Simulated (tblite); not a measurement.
# C3H4O2SSi: the cost of one run

The runs use tblite 0.8.0 and PySCF 2.14.0, with density-fitted response routines of our own; the level of theory stands in each step. All values are computed, except where a source is named. Atoms are numbered from 0 throughout.

**1. The molecule as given**

11 atoms, charge 0, multiplicity 1; geometry from: force field or distance geometry start.

Bonds of the start (Å): O0–C1 1.22, C1–Si2 1.86, Si2–C3 1.84, C3–C4 1.51, C4–S5 1.63, C4–O6 1.34, O6–Si2 1.66, C1–H7 1.10, Si2–H8 1.49, C3–H9 1.08, C3–H10 1.10.

**2. Geometry optimisation with GFN2-xTB**

Job settings and geometry (Å):

```
{"job": {"kind": "relax", "xc": "GFN2-xTB", "basis": "xTB"}, "charge": 0, "multiplicity": 1}
O     -2.242300    -1.433800    -0.264800
C     -2.062100    -0.324300     0.219800
Si    -0.503100     0.586000    -0.212100
C      0.981800    -0.407300    -0.639000
C      1.486200     0.211300     0.643600
S      2.910300     0.067200     1.426200
O      0.486100     0.994600     1.056700
H     -2.747300     0.159700     0.935400
H     -0.701700     1.774900    -1.086100
H      1.527200    -0.123800    -1.523500
H      0.870400    -1.501900    -0.582300
```

On the command line:

```sh
> OMP_NUM_THREADS=1 python probes_run.py task.json out
```

One launch serves the whole session: the jobs run in the order shown.

Q: Estimate the wall time and peak memory of this first job on 1 thread of Intel Xeon at 2.50GHz, shared host.

About 2.1 s, with a peak of 0.18 GiB.
